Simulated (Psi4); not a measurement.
**C2H6Ga (SMILES C[Ga]C) at USVWN5/6-31G(d) (spherical functions)**

Aim: the vertical ionisation energy of C2H6Ga at USVWN5/6-31G* (spherical functions), from 2 runs. 

The results are computed with Psi4 1.11.

1 further run of the same task is left out (it didn't finish).

**1. The structure to begin with**

C2H6Ga: 9 atoms, total charge 0, spin state doublet. As SMILES, `C[Ga]C`. The shape is that of a PBE0-D4/def2-TZVP optimisation.

Bond lengths: C1–Ga2 1.998 Å, Ga2–C3 1.998 Å, C1–H4 1.095 Å, C1–H5 1.095 Å, C1–H6 1.089 Å, C3–H7 1.089 Å, C3–H8 1.095 Å, C3–H9 1.095 Å. Some angles: C1–Ga2–C3 118.1°, Ga2–C1–H4 108.6°, Ga2–C1–H5 108.9°, Ga2–C1–H6 113.3°, Ga2–C3–H7 113.3°, Ga2–C3–H8 108.8°, Ga2–C3–H9 108.7°, H4–C1–H5 107.9°, H4–C1–H6 109.0°, H5–C1–H6 109.1°.

**2. Energy and gradient at USVWN5/6-31G(d) (spherical functions)**

job.dat

```
memory 2.2 GB

molecule mol {
  0 2
  C     -1.246620     1.163020     0.175280
  Ga     0.456630     0.385560     0.873010
  C      1.273950    -1.139610    -0.126050
  H     -2.014290     0.382510     0.177460
  H     -1.092470     1.479700    -0.861100
  H     -1.602690     2.011340     0.758180
  H      2.201980    -1.496820     0.318200
  H      1.469380    -0.822030    -1.155250
  H      0.554120    -1.963680    -0.159730
  units angstrom
  symmetry c1
  no_reorient
  no_com
}

set {
  basis 6-31G*
  reference uks
  puream true
  e_convergence 1e-09
  d_convergence 1e-08
  scf_type pk
  dft_radial_points 99
  dft_spherical_points 590
  maxiter 100
}

energy_value, wavefunction = gradient("scf", dft_functional={"name": "SVWN5", "x_functionals": {"LDA_X": {}}, "c_functionals": {"LDA_C_VWN": {}}}, return_wfn=True)
oeprop(wavefunction, "MULLIKEN_CHARGES", "QUADRUPOLE", "MAYER_INDICES", title="SCF")
```

The run is started by

```bash
$ psi4 -n 1 job.dat job.out
```

job.out, shortened:

```text
[...]
  Running in c1 symmetry.
[...]
  Nuclear repulsion =  167.444230096275078
[...]
  Multiplicity = 2
[...]
  Nalpha       = 25
  Nbeta        = 24
[...]
    Number of basis functions: 72
[...]
   @UKS iter   1: -1998.30590284716732   -1.36533e+00   4.34901e-02 ADIIS/DIIS
[...]
   @UKS iter  13: -2000.55349841636598   -3.06954e-11   6.88197e-09 DIIS
[...]
   @S^2 Observed:                7.507110450E-01
[...]
  @UKS Final Energy: -2000.55349841636598
   => Energetics <=
    Nuclear Repulsion Energy =            167.4442300962750778
    One-Electron Energy =               -3122.5002933823716376
    Two-Electron Energy =                1038.7254034202601360
    DFT Exchange-Correlation Energy =     -84.2228385505295449
    Empirical Dispersion Energy =           0.0000000000000000
    VV10 Nonlocal Energy =                  0.0000000000000000
    Total Energy =                      -2000.5534984163659828
[...]
  -Total Gradient:
     Atom            X                  Y                   Z
    ------   -----------------  -----------------  -----------------
       1       -0.008693430008     0.003956554881    -0.003537434708
       2        0.002483755186     0.002091875083     0.004768821436
       3        0.004170931567    -0.007773086848    -0.005083106199
       4        0.004622507401     0.006261390368    -0.000581675507
       5       -0.002282791368    -0.001965372585     0.007226604037
       6        0.001576401388    -0.006070721924    -0.005064607498
       7       -0.006671230700     0.001708669687    -0.004189890357
       8       -0.001032678538    -0.003385303134     0.006966546999
       9        0.005829358622     0.005178378224    -0.000499855775
[...]
 Multipole Moments:
 ------------------------------------------------------------------------------------
     Multipole            Electronic (a.u.)      Nuclear  (a.u.)        Total (a.u.)
 ------------------------------------------------------------------------------------
 L = 1.  Multiply by 2.5417464519 to convert [e a0] to [Debye]
 Dipole X            :        -26.3281388           26.1453814           -0.1827574
 Dipole Y            :        -22.2336974           22.0792577           -0.1544397
 Dipole Z            :        -50.3061188           49.9576502           -0.3484686
 Magnitude           :                                                    0.4227082
 L = 2.  Multiply by 1.3450342976 to convert [e a0^2] to [Debye ang]
 Quadrupole XX       :       -168.1137501          145.2002546          -22.9134955
 Quadrupole XY       :         82.7634758          -82.6866481            0.0768277
[...]
  Mulliken Charges: (a.u.)
   Center  Symbol    Alpha    Beta     Spin     Total
       1     C     3.36975  3.24587  0.12388 -0.61562
       2    GA    15.84986 15.10203  0.74783  0.04811
       3     C     3.36975  3.24585  0.12390 -0.61561
       4     H     0.40427  0.40111  0.00316  0.19462
       5     H     0.40483  0.40055  0.00428  0.19463
       6     H     0.39622  0.40147 -0.00524  0.20231
       7     H     0.39622  0.40146 -0.00524  0.20231
       8     H     0.40466  0.40080  0.00385  0.19454
       9     H     0.40444  0.40086  0.00358  0.19470
   Total alpha = 25.00000, Total beta = 24.00000, Total charge = -0.00000
[...]
```

Run time: 14 s. Hardware: 1 thread of Intel Xeon 6975P-C (Granite Rapids), shared host; peak memory 0.51 GiB.

**3. The singlet cation at the same level**

c2h6ga.xyz

```xyz
9
C2H6Ga
C     -1.246620     1.163020     0.175280
Ga     0.456630     0.385560     0.873010
C      1.273950    -1.139610    -0.126050
H     -2.014290     0.382510     0.177460
H     -1.092470     1.479700    -0.861100
H     -1.602690     2.011340     0.758180
H      2.201980    -1.496820     0.318200
H      1.469380    -0.822030    -1.155250
H      0.554120    -1.963680    -0.159730
```

run.py

```python
import psi4

psi4.set_memory('2200 MB')
psi4.set_num_threads(1)
psi4.set_output_file('run.log', False)

with open('c2h6ga.xyz') as f:
    atoms = ''.join(f.readlines()[2:])
molecule = psi4.geometry('1 1\n' + atoms + 'symmetry c1\nno_reorient\nno_com')

psi4.set_options({
    'basis': '6-31G*',
    'puream': True,
    'e_convergence': 1e-09,
    'd_convergence': 1e-08,
    'scf_type': 'pk',
    'dft_radial_points': 99,
    'dft_spherical_points': 590,
})

energy_value, wavefunction = psi4.gradient('scf', dft_functional={"name": "SVWN5", "x_functionals": {"LDA_X": {}}, "c_functionals": {"LDA_C_VWN": {}}}, return_wfn=True)
psi4.oeprop(wavefunction, 'QUADRUPOLE', 'WIBERG_LOWDIN_INDICES', 'DIPOLE', title='SCF')
print('gradient / Eh bohr^-1')
print(energy_value.np.round(6))
print(f'energy = {wavefunction.energy():.10f} Eh')
for k, v in sorted(psi4.core.scalar_variables().items()):
    print(f'{k:45s} {v:18.10f}')
```

The run is started by

```bash
$ python run.py
```

run.log, shortened:

```text
[...]
  Running in c1 symmetry.
[...]
  Nuclear repulsion =  167.444230096275078
[...]
  Multiplicity = 1
[...]
  Nalpha       = 24
  Nbeta        = 24
[...]
    Number of basis functions: 72
[...]
   @RKS iter   1: -1998.28341600944032   -1.34284e+00   4.26693e-02 ADIIS/DIIS
[...]
   @RKS iter  13: -2000.29966517667071   -1.38698e-11   4.46041e-09 DIIS
[...]
    Orbital Energies [Eh]
    ---------------------
    Doubly Occupied:
       1A   -370.469710     2A    -45.539849     3A    -40.442634
       4A    -40.441900     5A    -40.438645     6A     -9.978640
       7A     -9.978624     8A     -5.521305     9A     -3.867761
      10A     -3.866206    11A     -3.855450    12A     -0.999844
      13A     -0.999029    14A     -0.995934    15A     -0.991342
      16A     -0.991210    17A     -0.826354    18A     -0.810245
      19A     -0.590955    20A     -0.560592    21A     -0.558701
      22A     -0.550507    23A     -0.549968    24A     -0.464790
[...]
  @RKS Final Energy: -2000.29966517667071
   => Energetics <=
    Nuclear Repulsion Energy =            167.4442300962750778
    One-Electron Energy =               -3110.0817760686795737
    Two-Electron Energy =                1026.2710654378367963
    DFT Exchange-Correlation Energy =     -83.9331846421029013
    Empirical Dispersion Energy =           0.0000000000000000
    VV10 Nonlocal Energy =                  0.0000000000000000
    Total Energy =                      -2000.2996651766707146
[...]
  -Total Gradient:
     Atom            X                  Y                   Z
    ------   -----------------  -----------------  -----------------
       1       -0.008193044970    -0.011085469178    -0.021287438002
       2        0.025312023504     0.021325722306     0.048776811662
       3       -0.013178555520    -0.006845041880    -0.020526432437
       4        0.000340299445     0.011604020301    -0.006175864332
       5       -0.011797165574    -0.001869905326     0.006766087536
       6        0.004891159626    -0.007360768648    -0.003451211420
       7       -0.008010679996     0.004669921433    -0.002015519903
       8       -0.000401766867    -0.012457484731     0.005192855803
       9        0.011040543703     0.002021385041    -0.007273915023
[...]
```

On the terminal:

```text
gradient / Eh bohr^-1
[[-0.008193 -0.011085 -0.021287]
 [ 0.025312  0.021326  0.048777]
 [-0.013179 -0.006845 -0.020526]
 [ 0.00034   0.011604 -0.006176]
 [-0.011797 -0.00187   0.006766]
 [ 0.004891 -0.007361 -0.003451]
 [-0.008011  0.00467  -0.002016]
 [-0.000402 -0.012457  0.005193]
 [ 0.011041  0.002021 -0.007274]]
energy = -2000.2996651767 Eh
CURRENT ENERGY                                  -2000.2996651767
CURRENT REFERENCE ENERGY                        -2000.2996651767
DD SOLVATION ENERGY                                 0.0000000000
DFT FUNCTIONAL TOTAL ENERGY                     -2000.2996651767
DFT TOTAL ENERGY                                -2000.2996651767
DFT VV10 ENERGY                                     0.0000000000
DFT XC ENERGY                                     -83.9331846421
GRID ELECTRONS ALPHA                               23.9999997440
GRID ELECTRONS BETA                                23.9999997440
GRID ELECTRONS TOTAL                               47.9999994879
NUCLEAR REPULSION ENERGY                          167.4442300963
ONE-ELECTRON ENERGY                             -3110.0817760687
PCM POLARIZATION ENERGY                             0.0000000000
PE ENERGY                                           0.0000000000
SCF ITERATION ENERGY                            -2000.2996651767
SCF ITERATIONS                                     13.0000000000
SCF TOTAL ENERGY                                -2000.2996651767
TWO-ELECTRON ENERGY                              1026.2710654378
XC GRID RADIAL POINTS                              99.0000000000
XC GRID SPHERICAL POINTS                          590.0000000000
XC GRID TOTAL POINTS                           501178.0000000000
```

Wall time 11 s (1 thread of Intel Xeon 6975P-C (Granite Rapids), shared host); peak memory 0.5 GiB.

**4. Summary of results**

At USVWN5/6-31G* (spherical functions):

```
                                          quantity           value
                      doublet C2H6Ga: total energy  -2000.55350 Eh
                     doublet C2H6Ga: dipole moment          1.07 D
doublet C2H6Ga: HOMO energy (highest over α and β)        -3.78 eV
 doublet C2H6Ga: LUMO energy (lowest over α and β)        -2.89 eV
                              doublet C2H6Ga: ⟨S²⟩           0.751
          doublet C2H6Ga: largest force on an atom      0.524 eV/Å
                      singlet cation: total energy  -2000.29967 Eh
                       singlet cation: HOMO energy       -12.65 eV
                       singlet cation: LUMO energy       -10.01 eV
                     singlet cation: HOMO–LUMO gap         2.64 eV
          singlet cation: largest force on an atom      3.031 eV/Å
vertical ionisation energy (to the singlet cation)        6.907 eV
```

The vertical ionisation energy comes to 6.91 eV (159 kcal/mol). The largest force (doublet C2H6Ga) is 0.52 eV/Å: the shape isn't a stationary point for this species at this level. Only the singlet of the ionised species was computed; a triplet could lie lower.
